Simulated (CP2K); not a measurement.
# CH4AlBr (SMILES [CH3][AlH][Br]) at AM1, part 2 of 2

CP2K 2026.2.

### Step 3. The distorted shape, same level

File job.inp:

```
&GLOBAL
   PROJECT job
   RUN_TYPE ENERGY_FORCE
   PRINT_LEVEL MEDIUM
&END GLOBAL
&FORCE_EVAL
   METHOD QUICKSTEP
   &DFT
      CHARGE 0
      MULTIPLICITY 1
      &QS
         METHOD AM1
         EPS_DEFAULT 1.0E-10
         &SE
            &COULOMB
               CUTOFF [angstrom] 50
               RC_RANGE [angstrom] 0
            &END COULOMB
            &EXCHANGE
               CUTOFF [angstrom] 50
               RC_RANGE [angstrom] 0
            &END EXCHANGE
         &END SE
      &END QS
      &POISSON
         PERIODIC NONE
         POISSON_SOLVER ANALYTIC
      &END POISSON
      &SCF
         SCF_GUESS ATOMIC
         EPS_SCF 1.0E-07
         MAX_SCF 150
         ADDED_MOS 4
         &DIAGONALIZATION
            ALGORITHM STANDARD
         &END DIAGONALIZATION
         &MIXING
            METHOD DIRECT_P_MIXING
            ALPHA 0.4
         &END MIXING
      &END SCF
      &PRINT
         &MOMENTS
            PERIODIC F
            REFERENCE COM
            MAX_MOMENT 1
         &END MOMENTS
         &MO ON
            ENERGIES T
            OCCUPATION_NUMBERS T
            NDIGITS 6
            &EACH
               QS_SCF 0
            &END EACH
            ADD_LAST NUMERIC
         &END MO
         &HIRSHFELD OFF
         &END HIRSHFELD
      &END PRINT
   &END DFT
   &SUBSYS
      &CELL
         ABC [angstrom] 20.1 19.6 19.2
         PERIODIC NONE
      &END CELL
      &COORD
         UNIT bohr
         C     -1.9575484     0.9296186    -0.2988772
         Al     1.1493881    -0.9410212     0.6168652
         Br     1.3933707    -3.7968888     3.7743519
         H     -1.7224665     2.9816911    -0.1466409
         H     -3.5538378     0.4161423     0.9258165
         H     -2.5609002     0.5728195    -2.2471281
         H      4.2007478    -0.5516866    -1.0037847
      &END COORD
      &TOPOLOGY
         &CENTER_COORDINATES
         &END CENTER_COORDINATES
      &END TOPOLOGY
   &END SUBSYS
   &PRINT
      &FORCES ON
      &END FORCES
   &END PRINT
&END FORCE_EVAL
```

Run with:

```console
$ OMP_NUM_THREADS=1 cp2k.psmp -i job.inp > job.out 2>&1
```

The program printed:

```text
CP2K| version string:                                       CP2K version 2026.2
 CP2K| Input file name                                                   job.inp

 GLOBAL| Basis set file name                                           BASIS_SET
 GLOBAL| Potential file name                                           POTENTIAL
 GLOBAL| Coordinate file name                                      __STD_INPUT__
 GLOBAL| Method name                                                        CP2K
 GLOBAL| Project name                                                        job
 GLOBAL| Run type                                                   ENERGY_FORCE
 GLOBAL| FFT library                                                       FFTW3
 GLOBAL| Diagonalization library                                       ScaLAPACK
 GLOBAL| Global print level                                               MEDIUM
 GLOBAL| Total number of message passing processes                             1
 GLOBAL| Number of threads for this process                                    1
 GLOBAL| CPU model name                                                  UNKNOWN

 CELL| Volume [angstrom^3]:                                          7564.032000
 CELL| Vector a [angstrom]:      20.100     0.000     0.000   |a| =    20.100000
 CELL| Vector b [angstrom]:       0.000    19.600     0.000   |b| =    19.600000
 CELL| Vector c [angstrom]:       0.000     0.000    19.200   |c| =    19.200000
 CELL| Angle (b,c), alpha [degree]:                                    90.000000
 CELL| Angle (a,c), beta  [degree]:                                    90.000000
 CELL| Angle (a,b), gamma [degree]:                                    90.000000
 CELL| Numerically orthorhombic:                                             YES
 CELL| Periodicity                                                          NONE

 GENERATE|  Preliminary Number of Bonds generated:                             0
 GENERATE|  Achieved consistency in connectivity generation.

                                   2008 - 2015

 SEMIEMPIRICAL|                             Coulomb Integral cutoff/taper values
 SEMIEMPIRICAL| Cutoff [a.u.]                                             94.486
 SEMIEMPIRICAL| Taper  [a.u.]                                             94.486
 SEMIEMPIRICAL| Range  [a.u.]                                              0.000

 SEMIEMPIRICAL|                            Exchange Integral cutoff/taper values
 SEMIEMPIRICAL| Cutoff [a.u.]                                             94.486
 SEMIEMPIRICAL| Taper  [a.u.]                                             94.486
 SEMIEMPIRICAL| Range  [a.u.]                                              0.000

 ATOMIC KIND INFORMATION

  1. Atomic kind: C                                     Number of atoms:       1

     Orbital Basis Set                                             Carbon_STO-6G

       Number of orbital shell sets:                                           2
       Number of orbital shells:                                               2
       Number of primitive Cartesian functions:                               12
       Number of Cartesian basis functions:                                    4
       Number of spherical basis functions:                                    4
       Norm type:                                                              2

     AE Potential information for                                         Carbon
       Gaussian exponent of the core charge distribution:               3.373250
       Electronic configuration (s p d ...):                       2   2   0   0

  2. Atomic kind: Al                                    Number of atoms:       1

     Orbital Basis Set                                          Aluminium_STO-6G

       Number of orbital shell sets:                                           2
       Number of orbital shells:                                               2
       Number of primitive Cartesian functions:                               12
       Number of Cartesian basis functions:                                    4
       Number of spherical basis functions:                                    4
       Norm type:                                                              2

     AE Potential information for                                      Aluminium
       Gaussian exponent of the core charge distribution:               1.436369
       Electronic configuration (s p d ...):                       2   1   0   0

  3. Atomic kind: Br                                    Number of atoms:       1

     Orbital Basis Set                                            Bromine_STO-6G

       Number of orbital shell sets:                                           2
       Number of orbital shells:                                               2
       Number of primitive Cartesian functions:                               12
       Number of Cartesian basis functions:                                    4
       Number of spherical basis functions:                                    4
       Norm type:                                                              2

     AE Potential information for                                        Bromine
       Gaussian exponent of the core charge distribution:               1.538935
       Electronic configuration (s p d ...):                       2   5   0   0

  4. Atomic kind: H                                     Number of atoms:       4

     Orbital Basis Set                                           Hydrogen_STO-6G

       Number of orbital shell sets:                                           1
       Number of orbital shells:                                               1
       Number of primitive Cartesian functions:                                6
       Number of Cartesian basis functions:                                    1
       Number of spherical basis functions:                                    1
       Norm type:                                                              2

     AE Potential information for                                       Hydrogen
       Gaussian exponent of the core charge distribution:              12.500000
       Electronic configuration (s p d ...):                       1   0   0   0

 MOLECULE KIND INFORMATION

 All atoms are their own molecule, skipping detailed information

 TOTAL NUMBERS AND MAXIMUM NUMBERS

  Total number of            - Atomic kinds:                                   4
                             - Atoms:                                          7
                             - Shell sets:                                    10
                             - Shells:                                        10
                             - Primitive Cartesian functions:                 60
                             - Cartesian basis functions:                     16
                             - Spherical basis functions:                     16

  Maximum angular momentum of the orbital basis functions:                     1

 MODULE QUICKSTEP: ATOMIC COORDINATES IN ANGSTROM

   Atom Kind Element         X             Y             Z       Z(eff)     Mass
      1    1 C     6      8.842945     10.507625      9.037755   4.0000  12.0107
      2    2 Al   13     10.487065      9.517725      9.522345   3.0000  26.9815
      3    3 Br   35     10.616175      8.006465     11.193215   7.0000  79.9040
      4    4 H     1      8.967345     11.593535      9.118315   1.0000   1.0079
      5    4 H     1      7.998225     10.235905      9.685835   1.0000   1.0079
      6    4 H     1      8.523665     10.318815      8.006785   1.0000   1.0079
      7    4 H     1     12.101775      9.723752      8.664734   1.0000   1.0079

 SCF PARAMETERS         Density guess:                                    ATOMIC
                        --------------------------------------------------------
                        max_scf:                                             150
                        max_scf_history:                                       0
                        max_diis:                                              4
                        --------------------------------------------------------
                        eps_scf:                                        1.00E-07
                        eps_scf_history:                                0.00E+00
                        eps_diis:                                       1.00E-01
                        eps_eigval:                                     1.00E-05
                        --------------------------------------------------------
                        level_shift [a.u.]:                             0.000000
                        added MOs                                         4    0
                        --------------------------------------------------------
                        Mixing method:                           DIRECT_P_MIXING
                        --------------------------------------------------------
                        No outer SCF

 PW_GRID| Information for grid number                                          1
 PW_GRID| Cutoff [a.u.]                                                      1.0
 PW_GRID| spherical cutoff:                                                   NO
 PW_GRID|   Bounds   1             -9       8                Points:          18
 PW_GRID|   Bounds   2             -9       8                Points:          18
 PW_GRID|   Bounds   3             -9       8                Points:          18
 PW_GRID| Volume element (a.u.^3)   8.753         Volume (a.u.^3)     51044.6187
 PW_GRID| Grid span                                                    FULLSPACE

 POISSON| Solver                                                        ANALYTIC
 POISSON| Periodicity                                                       NONE

 Extrapolation method: initial_guess

 Number of electrons:                                                         18
 Number of occupied orbitals:                                                  9
 Number of molecular orbitals:                                                13

 Number of orbital functions:                                                 16
 Number of independent orbital functions:                                     16

 SCF WAVEFUNCTION OPTIMIZATION

  Step     Update method      Time    Convergence         Total energy    Change
  ------------------------------------------------------------------------------
     1 P_Mix/Diag. 0.40E+00    0.0     0.83690497       -18.2093804319 -1.82E+01
     2 P_Mix/Diag. 0.40E+00    0.0     0.50926225       -19.2918329421 -1.08E+00
     3 P_Mix/Diag. 0.40E+00    0.0     0.30764168       -20.0972445497 -8.05E-01
     4 P_Mix/Diag. 0.40E+00    0.0     0.18539338       -20.6405175105 -5.43E-01
     5 P_Mix/Diag. 0.40E+00    0.0     0.12061105       -20.9899669984 -3.49E-01
     6 P_Mix/Diag. 0.40E+00    0.0     0.08521981       -21.2090703214 -2.19E-01
     7 DIIS/Diag.  0.70E-02    0.0     0.10539510       -21.3444697258 -1.35E-01
     8 P_Mix/Diag. 0.40E+00    0.0     0.00146192       -21.5564175640 -2.12E-01
     9 DIIS/Diag.  0.84E-04    0.0     0.00108938       -21.5564196388 -2.07E-06
    10 DIIS/Diag.  0.17E-03    0.0     0.00041084       -21.5564241994 -4.56E-06
    11 DIIS/Diag.  0.27E-03    0.0     0.00049229       -21.5564232796  9.20E-07
    12 DIIS/Diag.  0.15E-03    0.0     0.00044269       -21.5564243083 -1.03E-06
    13 DIIS/Diag.  0.24E-03    0.0     0.00109190       -21.5564233404  9.68E-07
    14 DIIS/Diag.  0.42E-05    0.0     0.00001963       -21.5564248552 -1.51E-06
    15 DIIS/Diag.  0.13E-05    0.0     0.00000528       -21.5564248555 -3.34E-10
    16 DIIS/Diag.  0.48E-06    0.0     0.00000255       -21.5564248556 -2.22E-11
    17 DIIS/Diag.  0.10E-06    0.0     0.00000030       -21.5564248556 -3.92E-12
    18 DIIS/Diag.  0.70E-07    0.0     0.00000011       -21.5564248556 -1.71E-13
    19 DIIS/Diag.  0.52E-07    0.0     0.00000015       -21.5564248556 -3.20E-14
    20 DIIS/Diag.  0.39E-07    0.0     0.00000013       -21.5564248556 -2.84E-14
    21 DIIS/Diag.  0.38E-07    0.0     0.00000007       -21.5564248556  7.11E-15

  *** SCF run converged in    21 steps ***

  Core-core repulsion energy [eV]:                            622.65501839507135
  Core Hamiltonian energy [eV]:                              -935.07046932731748
  Two-electron integral energy [eV]:                         -548.32940077563774
  Electronic energy [eV]:                                   -1209.23516971513618

  Total energy [eV]:                                         -586.58015132006506

  Atomic reference energy [eV]:                               586.19101113500130
  Heat of formation [kcal/mol]:                                -8.97378656196600

 MO| EIGENVALUES AND OCCUPATION NUMBERS
 MO|
 MO|  Index      Eigenvalue [a.u.]        Eigenvalue [eV]             Occupation
 MO|      1              -1.129252             -30.728502               2.000000
 MO|      2              -1.056711             -28.754561               2.000000
 MO|      3              -0.535826             -14.580575               2.000000
 MO|      4              -0.505234             -13.748120               2.000000
 MO|      5              -0.501044             -13.634090               2.000000
 MO|      6              -0.439066             -11.947604               2.000000
 MO|      7              -0.421733             -11.475932               2.000000
 MO|      8              -0.414967             -11.291813               2.000000
 MO|      9              -0.373359             -10.159606               2.000000
 MO|     10              -0.052787              -1.436398               0.000000
 MO|     11              -0.017378              -0.472887               0.000000
 MO|     12               0.035009               0.952633               0.000000
 MO|     13               0.071488               1.945299               0.000000
 MO| Sum:                                                              18.000000
 MO| E(Fermi):           -0.373359 a.u.        -10.159606 eV
 MO| Band gap:            0.320572 a.u.          8.723208 eV

 POPULATION ANALYSIS

  # Atom   Element   Kind        Atomic population                    Net charge
       1      C         1                 4.333116                     -0.333116
       2      Al        2                 2.740745                      0.259255
       3      Br        3                 7.165740                     -0.165740
       4      H         4                 0.914292                      0.085708
       5      H         4                 0.922459                      0.077541
       6      H         4                 0.914148                      0.085852
       7      H         4                 1.009501                     -0.009501
 # Total charge                          18.000000                      0.000000

 SE_DIPOLE| Dipole type                                             non-periodic
 SE_DIPOLE| Moment [a.u.]           0.23704424      -0.50535542       0.48461873
 SE_DIPOLE| Moment [Debye]          0.60250629      -1.28448523       1.23177783
 SE_DIPOLE| Derivative [a.u.]       0.00000000       0.00000000       0.00000000

 ENERGY| Total FORCE_EVAL ( QS ) energy [hartree]            -21.556424855575109

 FORCES| Atomic forces [hartree/bohr]
 FORCES|   Atom     x               y               z               |f|
 FORCES|      1  3.13698360E-02 -2.31331007E-02  1.43943585E-02   4.15500242E-02
 FORCES|      2  2.43228682E-02  3.32724067E-02 -4.70321764E-02   6.25354346E-02
 FORCES|      3 -2.59592871E-03  1.80282217E-03 -1.07664526E-03   3.33888883E-03
 FORCES|      4  1.05011555E-02  9.97068049E-03  4.00191874E-03   1.50234513E-02
 FORCES|      5 -2.70294919E-03 -6.67528286E-03  8.75738013E-03   1.13382998E-02
 FORCES|      6  4.22190414E-03 -8.29387019E-03 -1.20367460E-02   1.52149930E-02
 FORCES|      7 -6.51168859E-02 -6.94365563E-03  3.29919103E-02   7.33272755E-02
 FORCES| Sum    -1.24900090E-16 -8.67361738E-18  1.04083409E-16
 FORCES| Total atomic force                                       1.62814680E-16

 MEMORY| Estimated peak process memory [MiB]                                 138

 -------------------------------------------------------------------------------
 ----                             MULTIGRID INFO                            ----
 -------------------------------------------------------------------------------
 total grid count     :          1806              cutoff [a.u.]            1.00

 -------------------------------------------------------------------------------
 -                                                                             -
 -                                T I M I N G                                  -
 -                                                                             -
 -------------------------------------------------------------------------------
 SUBROUTINE                       CALLS  ASD         SELF TIME        TOTAL TIME
                                MAXIMUM       AVERAGE  MAXIMUM  AVERAGE  MAXIMUM
 CP2K                                 1  1.0    0.005    0.005    0.055    0.055
 qs_forces                            1  2.0    0.000    0.000    0.041    0.041
 qs_energies                          1  3.0    0.000    0.000    0.039    0.039
 scf_env_do_scf                       1  4.0    0.000    0.000    0.037    0.037
 scf_env_do_scf_inner_loop           21  5.0    0.001    0.001    0.037    0.037
 qs_scf_new_mos                      21  6.0    0.000    0.000    0.026    0.026
 calculate_dm_sparse                 21  7.0    0.000    0.000    0.016    0.016
 cp_dbcsr_plus_fm_fm_t               21  8.0    0.000    0.000    0.016    0.016
 dbcsr_multiply_generic              21  9.0    0.001    0.001    0.012    0.012
 rebuild_ks_matrix                   22  6.9    0.000    0.000    0.008    0.008
 build_se_fock_matrix                22  7.9    0.000    0.000    0.008    0.008
 qs_ks_update_qs_env                 21  6.0    0.000    0.000    0.008    0.008
 qs_init_subsys                       1  2.0    0.001    0.001    0.007    0.007
 make_m2s                            42 10.0    0.000    0.000    0.006    0.006
 build_fock_matrix_coulomb           22  8.9    0.001    0.001    0.006    0.006
 -------------------------------------------------------------------------------

 -------------------------------------------------------------------------------
```

Wall time 0.46 s (1 thread of Arm Neoverse N1, shared host); peak memory 0.13 GiB.

### Step 4. Results

This closing draws on all 2 parts.

At AM1:

| quantity | value |
| --- | --- |
| first shape: total energy | -21.58697 Eh |
| first shape: dipole moment | 1.90 D |
| first shape: HOMO energy | -10.43 eV |
| first shape: LUMO energy | -1.43 eV |
| first shape: HOMO–LUMO gap | 9.00 eV |
| first shape: heat of formation at this unrelaxed shape | -28.1 kcal/mol |
| first shape: largest force on an atom | 2.158 eV/Å |
| distorted shape: total energy | -21.55642 Eh |
| distorted shape: dipole moment | 1.88 D |
| distorted shape: HOMO energy | -10.16 eV |
| distorted shape: LUMO energy | -1.44 eV |
| distorted shape: HOMO–LUMO gap | 8.72 eV |
| distorted shape: heat of formation at this unrelaxed shape | -9.0 kcal/mol |
| distorted shape: largest force on an atom | 3.771 eV/Å |
| energy change with the Al2–H7 bond stretched from 1.533 to 1.840 Å | 0.831 eV |

What this shows: With the Al2–H7 bond stretched from 1.533 to 1.840 Å the energy rises by 0.83 eV (19.2 kcal/mol). The first shape isn't relaxed at this level, so the change isn't measured from a minimum. The largest force (first shape) is 2.16 eV/Å: the shape isn't a stationary point for this species at this level.
